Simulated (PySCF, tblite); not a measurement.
# C₄H₅BCl₂N₂: geometry, infrared bands and NMR shifts

Wanted: the infrared bands and NMR shifts of C₄H₅BCl₂N₂ (`N#C[BH2-][N+]#CCC(Cl)Cl`), by calculation.

Programs: tblite 0.8.0 and PySCF 2.14.0, with density-fitted response routines of our own. Each step states its level of theory. These are calculated values for one molecule in the gas phase, unless marked as measured. Atoms count from 0, in the outputs and in this text.

## 1. Starting geometry

14 atoms, charge 0, multiplicity 1; geometry from: force field or distance geometry start.

Bonds of the start (Å): N0–C1 1.15, C1–B2 1.56, B2–N3 1.48, N3–C4 1.17, C4–C5 1.46, C5–C6 1.50, C6–Cl7 1.78, C6–Cl8 1.80, B2–H9 1.20, B2–H10 1.20, C5–H11 1.12, C5–H12 1.13, C6–H13 1.10.

## 2. Relaxing the molecule with GFN2-xTB

What the job is given:

```
{"job": {"kind": "relax", "xc": "GFN2-xTB", "basis": "xTB"}, "charge": 0, "multiplicity": 1}
N     -3.978600    -0.491100    -1.080900
C     -3.289100     0.001600    -0.303100
B     -2.356200     0.641400     0.776300
N     -0.972600     0.121700     0.663200
C      0.112700    -0.316500     0.612500
C      1.464900    -0.869800     0.534100
C      2.342900     0.158900    -0.115000
Cl     2.420800     1.701700     0.767900
Cl     4.013100    -0.502500    -0.115000
H     -2.320000     1.836900     0.666700
H     -2.852400     0.331900     1.828700
H      1.487000    -1.809400    -0.082100
H      1.832700    -1.185200     1.551200
H      2.094100     0.380100    -1.166500
```

On the command line:

```console
> OMP_NUM_THREADS=1 python probes_run.py task.json out
```

This one command runs all jobs of the session in turn.

Log:

```text
step      E/eV     max force
  0    -740.53623    1.724
  1    -740.53673    4.597
  2    -740.63597    0.665
  3    -740.65859    0.595
  4    -740.68243    2.104
  5    -740.69562    1.466
  6    -740.70954    0.214
  7    -740.71395    0.176
  8    -740.72422    0.331
  9    -740.72703    0.215
 10    -740.73021    0.116
 11    -740.73187    0.151
 12    -740.73331    0.104
 13    -740.73444    0.113
 14    -740.73554    0.090
 15    -740.73629    0.084
 16    -740.73677    0.050
 17    -740.73720    0.063
 18    -740.73777    0.082
 19    -740.73835    0.076
 20    -740.73878    0.052
 21    -740.73906    0.038
 22    -740.73929    0.050
 23    -740.73954    0.046
 24    -740.73976    0.046
 25    -740.73995    0.039
 26    -740.74014    0.039
 27    -740.74038    0.050
 28    -740.74069    0.055
 29    -740.74102    0.046
 30    -740.74129    0.047
 31    -740.74153    0.052
 32    -740.74179    0.062
 33    -740.74210    0.060
 34    -740.74244    0.056
 35    -740.74283    0.057
 36    -740.74329    0.067
 37    -740.74377    0.066
 38    -740.74421    0.068
 39    -740.74459    0.061
 40    -740.74491    0.053
 41    -740.74516    0.047
 42    -740.74533    0.037
 43    -740.74546    0.052
 44    -740.74558    0.032
 45    -740.74571    0.046
 46    -740.74584    0.038
 47    -740.74600    0.039
 48    -740.74618    0.048
 49    -740.74637    0.036
 50    -740.74652    0.030
 51    -740.74659    0.019
 52    -740.74664    0.016
 53    -740.74668    0.021
 54    -740.74674    0.023
 55    -740.74678    0.020
 56    -740.74681    0.019
 57    -740.74684    0.015
 58    -740.74689    0.022
 59    -740.74695    0.026
 60    -740.74701    0.024
 61    -740.74706    0.021
 62    -740.74709    0.014
 63    -740.74713    0.017
 64    -740.74717    0.022
 65    -740.74720    0.029
 66    -740.74724    0.026
 67    -740.74728    0.018
 68    -740.74732    0.016
 69    -740.74735    0.023
 70    -740.74739    0.035
 71    -740.74744    0.039
 72    -740.74752    0.038
 73    -740.74761    0.028
 74    -740.74767    0.019
 75    -740.74771    0.026
 76    -740.74774    0.022
 77    -740.74778    0.023
 78    -740.74781    0.015
 79    -740.74784    0.010
 80    -740.74786    0.017
 81    -740.74787    0.016
 82    -740.74789    0.014
 83    -740.74790    0.006
```

Along the way: (not every step is listed)

```tsv
step	energy from step 0 (eV)	largest force (eV/Å)
0	0.0000	1.7242
1	-0.0005	4.5966
2	-0.0997	0.6654
3	-0.1224	0.5950
4	-0.1462	2.1038
5	-0.1594	1.4655
6	-0.1733	0.2136
7	-0.1777	0.1756
8	-0.1880	0.3314
15	-0.2001	0.0836
22	-0.2031	0.0500
29	-0.2048	0.0461
36	-0.2071	0.0668
43	-0.2092	0.0523
50	-0.2103	0.0301
57	-0.2106	0.0147
64	-0.2109	0.0221
71	-0.2112	0.0388
78	-0.2116	0.0146
79	-0.2116	0.0104
80	-0.2116	0.0173
81	-0.2116	0.0157
82	-0.2117	0.0141
83	-0.2117	0.0062
```

Close pairs (by a distance rule), those that changed most:

```tsv
bond	before (Å)	after (Å)	change (Å)
C5–H12	1.127	1.095	-0.032
C5–C6	1.500	1.531	+0.030
C5–H11	1.124	1.095	-0.029
C4–C5	1.463	1.436	-0.027
N3–C4	1.172	1.150	-0.021
B2–N3	1.482	1.464	-0.018
C6–Cl8	1.796	1.780	-0.017
B2–H10	1.204	1.189	-0.015
```

The end geometry stands in the next job.

## 3. Infrared spectrum with GFN2-xTB

What the job is given:

```
{"job": {"kind": "ir", "xc": "GFN2-xTB", "basis": "xTB"}, "charge": 0, "multiplicity": 1}
N     -3.638697    -0.595009    -1.201304
C     -3.093349    -0.063430    -0.343731
B     -2.360145     0.664414     0.822074
N     -0.990690     0.147794     0.780914
C      0.060617    -0.307959     0.682498
C      1.383504    -0.849876     0.547455
C      2.315805     0.154355    -0.134376
Cl     2.450317     1.632539     0.856011
Cl     3.923185    -0.579389    -0.347554
H     -2.295047     1.837030     0.631325
H     -2.820447     0.374393     1.879603
H      1.337281    -1.764755    -0.052621
H      1.776198    -1.101570     1.537711
H      1.950790     0.450988    -1.120119
```

Log:

```text
mode    cm-1     km/mol
  1       5.3      4.97
  2      31.7      5.78
  3      61.7      1.70
  4      74.0      3.95
  5     186.1      0.92
  6     213.5      3.38
  7     227.6      5.29
  8     267.3      1.25
  9     310.1      7.51
 10     333.4      0.84
 11     353.0      2.46
 12     434.5      2.99
 13     475.8      0.11
 14     626.8      6.94
 15     700.7      0.15
 16     746.3     13.07
 17     763.4      4.14
 18     811.9      4.71
 19     905.0      4.20
 20     914.4      8.56
 21    1011.2     15.93
 22    1026.0     22.83
 23    1075.9    139.18
 24    1105.6      5.53
 25    1125.7      2.23
 26    1150.4     39.02
 27    1203.3      6.48
 28    1275.6     52.83
 29    1393.0     20.68
 30    2353.6    282.36
 31    2379.4     52.64
 32    2456.7    112.62
 33    2462.7    140.90
 34    2935.3      0.36
 35    2944.5      1.80
 36    2958.6      8.28
```

The strongest bands and the atoms that carry them (share of the mass-weighted mode):

```tsv
cm⁻¹	km/mol	atoms
1026	22.8	B2 35 %, H10 24 %, H9 19 %
1076	139.2	N3 25 %, H11 22 %, C5 21 %, C4 13 %
1150	39.0	H13 91 %
1276	52.8	H12 36 %, C5 31 %, H11 17 %
2354	282.4	C1 41 %, N0 30 %, C4 17 %, N3 11 %
2379	52.6	C4 40 %, N3 29 %, C1 17 %, N0 12 %
2457	112.6	H9 91 %
2463	140.9	H10 92 %
```

## 4. Shielding tensors: PBE0/pcSseg-1

Same as in step 3 but for these lines:

```diff
@@ -1,2 +1,2 @@
-{"job": {"kind": "ir", "xc": "GFN2-xTB", "basis": "xTB"}, "charge": 0, "multiplicity": 1}
+{"job": {"kind": "nmr", "xc": "PBE0", "basis": "pcSseg-1"}, "charge": 0, "multiplicity": 1}
 N     -3.638697    -0.595009    -1.201304
```

Level: GIAO PBE0/pcSseg-1 NMR shielding, non-relativistic, gas phase.

Log:

```text
coarse grid: 13904 points
cycle   1  E = -1209.2665967341  dE =  1.314e+00  |g| = 6.300e-01  |ddm| = 3.511e+00
cycle   2  E = -1208.9842391239  dE =  2.824e-01  |g| = 1.300e+00  |ddm| = 1.747e+00
cycle   3  E = -1209.3796333339  dE = -3.954e-01  |g| = 1.463e-01  |ddm| = 1.043e+00
cycle   4  E = -1209.3821356404  dE = -2.502e-03  |g| = 1.044e-01  |ddm| = 1.491e-01
cycle   5  E = -1209.3840951475  dE = -1.960e-03  |g| = 3.657e-02  |ddm| = 6.956e-02
cycle   6  E = -1209.3843771047  dE = -2.820e-04  |g| = 1.104e-02  |ddm| = 2.560e-02
cycle   7  E = -1209.3844029245  dE = -2.582e-05  |g| = 2.356e-03  |ddm| = 9.066e-03
cycle   8  E = -1209.3844041487  dE = -1.224e-06  |g| = 6.938e-04  |ddm| = 2.361e-03
final grid: 128376 points
cycle   9  E = -1209.4318214094  dE = -4.375e-05  |g| = 6.811e-03  |ddm| = 2.836e-02
cycle  10  E = -1209.4318181626  dE =  3.247e-06  |g| = 7.415e-03  |ddm| = 1.168e-02
cycle  11  E = -1209.4318309952  dE = -1.283e-05  |g| = 1.831e-03  |ddm| = 7.377e-03
cycle  12  E = -1209.4318316953  dE = -7.002e-07  |g| = 4.690e-04  |ddm| = 1.795e-03
cycle  13  E = -1209.4318317338  dE = -3.847e-08  |g| = 2.193e-04  |ddm| = 3.568e-04
cycle  14  E = -1209.4318317435  dE = -9.662e-09  |g| = 4.859e-05  |ddm| = 1.461e-04
cycle  15  E = -1209.4318317439  dE = -4.352e-10  |g| = 2.368e-05  |ddm| = 4.598e-05
converged SCF energy = -1209.4318317439

GIAO shielding tensors (ppm)
atom      isotropic    diamagn.    paramagn.     s11        s22        s33       span
  0 N      -64.206     339.179    -403.385   -243.412   -237.337    288.130    531.542
  1 C       55.763     261.327    -205.564    -62.276    -60.899    290.464    352.740
  2 B      142.777     191.070     -48.293    134.110    134.596    159.624     25.514
  3 N       35.660     331.910    -296.250   -117.387    -98.149    322.516    439.902
  4 C       69.878     269.797    -199.919    -21.422    -18.663    249.719    271.141
  5 C      152.138     248.311     -96.173    129.005    149.916    177.492     48.486
  6 C      104.034     241.980    -137.946     62.646    119.981    129.475     66.829
  7 Cl     640.275    1145.476    -505.201    376.915    549.062    994.847    617.932
  8 Cl     640.308    1143.386    -503.078    351.066    571.961    997.897    646.830
  9 H       29.279      28.796       0.484     25.714     29.645     32.479      6.765
 10 H       29.335      27.480       1.855     25.716     29.316     32.973      7.257
 11 H       28.312      28.518      -0.205     22.508     28.478     33.951     11.443
 12 H       28.263      26.974       1.289     24.427     28.467     31.894      7.467
 13 H       25.572      27.773      -2.201     21.679     25.393     29.644      7.965
```

Wall time 64 s (1 thread of Arm Neoverse N1, shared host); peak memory 0.83 GiB.

Shifts follow as δ = σ(reference) − σ, with reference shieldings (ppm) from runs at the same level and on the same kind of geometry: 1H TMS 31.72, 13C TMS 186.9, 15N NH3 267.7, 11B BF3·OEt2 100.1, 35Cl HCl 950. The references are single molecules in the gas phase, so shifts against H2O, NH3, PH3, H3PO4 or CFCl3 are not on the usual liquid scales and can be off by tens of ppm. Atoms listed in one row are averaged.

```tsv
atoms	environment	σ (ppm)	δ (ppm)	δ scaled to CDCl3
C1	nitrile carbon	55.8	131.2	126.1
C4	nitrilium-type carbon	69.9	117.0	112.3
C6	sp3 CH bonded to 2 Cl	104.0	82.9	79.0
C5	sp3 CH2 α to a nitrile	152.1	34.8	32.0
H13	hydrogen on an sp3 CH bonded to 2 Cl	25.57	6.15	5.90
H11, H12	hydrogen on an sp3 CH2 α to a nitrile	28.29	3.43	3.34
H9, H10	hydrogen on a boron bonded to C, N	29.31	2.41	–
N0	nitrile nitrogen	-64.2	331.9	–
N3	donor nitrogen of a Lewis adduct	35.7	232.1	–
B2	boron bonded to C, N, 2 H	142.8	-42.7	–
Cl7, Cl8	chlorine bonded to C	640	309	–
```

The scaled column applies a straight-line fit of computed shieldings to shifts measured in CDCl3, with any fitted terms for Cl, Br or S neighbours (root-mean-square error 0.16 ppm for H, 1.9 ppm for C).

Charges from the same density, by scheme (e):

```tsv
atoms	Mulliken	IAO	Hirshfeld	ESP fit
N0	-0.28	-0.28	-0.27	-0.51
C1	-0.09	0.05	-0.01	0.32
B2	0.07	-0.30	-0.02	-0.14
N3	-0.27	0.05	0.02	-0.10
C4	0.30	0.24	0.19	0.36
C5	-0.09	-0.30	-0.04	-0.20
C6	-0.25	-0.09	0.05	-0.41
Cl7, Cl8	-0.02	-0.04	-0.02	0.02
```

Mayer bond orders: N0–C1 2.98, C1–B2 0.87, B2–N3 0.75, N3–C4 2.60, C4–C5 1.03, C5–C6 0.94, C6–Cl7 1.03, C6–Cl8 1.04.

Orbitals, density, ELF and potential are computed afterwards from the orbital file.

Frontier orbitals at PBE0/pcSseg-1, with the share of their density that lies nearest to each atom:

```tsv
orbital	energy (eV)	lies on
HOMO	-8.13	N0 37 %; C1 18 %; H9, H10 about 16 % each
LUMO	-2.03	C4 25 %; N3 22 %; Cl8 14 %
```

ELF in a plane through or near 6 of the atoms.

Values, 10 rows by 14 columns:
```
0.00 0.00 0.00 0.00 0.00 0.00 0.00 0.00 0.00 0.00 0.00 0.00 0.00 0.00
0.00 0.00 0.00 0.07 0.17 0.14 0.05 0.00 0.00 0.00 0.00 0.00 0.00 0.00
0.00 0.00 0.00 0.59 0.84 0.84 0.55 0.00 0.03 0.89 0.64 0.00 0.00 0.00
0.00 0.00 0.02 0.26 0.38 0.63 0.44 0.02 0.07 1.00 0.98 0.04 0.00 0.00
0.00 0.21 0.77 0.37 0.71 0.46 0.03 0.49 0.47 0.67 0.49 0.03 0.00 0.00
0.00 0.25 0.80 0.35 0.54 0.63 0.13 0.64 0.43 0.77 0.58 0.54 0.06 0.00
0.00 0.10 0.79 0.88 0.11 0.08 0.05 0.18 0.02 0.65 0.56 0.69 0.18 0.00
0.00 0.01 0.24 0.49 0.02 0.05 0.02 0.00 0.00 0.40 0.79 0.90 0.24 0.00
0.00 0.00 0.00 0.00 0.00 0.00 0.00 0.00 0.00 0.12 0.60 0.65 0.02 0.00
0.00 0.00 0.00 0.00 0.00 0.00 0.00 0.00 0.00 0.00 0.00 0.00 0.00 0.00
```
The map spans 13.2 Å across and 9.0 Å up, centred on the molecule. Atoms in the plane (x, y in Å): N0 (3.5, -1.7), C1 (3.0, -0.8), C6 (-2.3, 0.1), Cl7 (-2.2, 1.9), Cl8 (-4.0, -0.4), H9 (2.5, 1.4).

On the surface of density 0.002 e/bohr³ the electrostatic potential runs from -2.30 V near N0 to 2.42 V near H13.

## 5. What came out

```
                                                                quantity                         value
                               strongest single infrared mode (GFN2-xTB)         2354 cm⁻¹, 282 km/mol
                                            zero-point energy (GFN2-xTB)                 53.3 kcal/mol
                                  13C shifts against TMS (PBE0/pcSseg-1)  131.2, 117.0, 82.9, 34.8 ppm
  1H shifts against TMS (PBE0/pcSseg-1, means over atoms taken as alike)          6.15, 3.43, 2.41 ppm
                                  15N shifts against NH3 (PBE0/pcSseg-1)              331.9, 232.1 ppm
                             11B shifts against BF3·OEt2 (PBE0/pcSseg-1)                     -42.7 ppm
35Cl shifts against HCl (PBE0/pcSseg-1, means over atoms taken as alike)                       309 ppm
                                   surface potential, least and greatest            -2.30 V and 2.42 V
```

**Reading.** Over 83 steps the energy fell by 0.212 eV; of the close pairs, C5–H12 changed most, 1.127 to 1.095 Å. No mode is imaginary among the 36: a minimum at this level. The strongest single mode, at 2354 cm⁻¹, moves mainly C1 and N0. GFN2-xTB is a fitted tight-binding method: band positions and strengths are rough. Its intensities can rank the bands wrongly. C6 stands next to heavy halogen, whose spin-orbit shielding this run leaves out, so the computed shift lies too far downfield, most of all for carbon beside Br or I. H13 (hydrogen on an sp3 CH bonded to 2 Cl) lies farthest downfield among hydrogen, at 6.15 ppm; its carbon carries Cl, which withdraws density. At PBE0/pcSseg-1: The largest span, 632 ppm, is at Cl7, Cl8, where the paramagnetic term is -504 ppm. By nearest atom (PBE0/pcSseg-1), the HOMO sits on N0 37 %; C1 18 % and the LUMO on C4 25 %; N3 22 %.
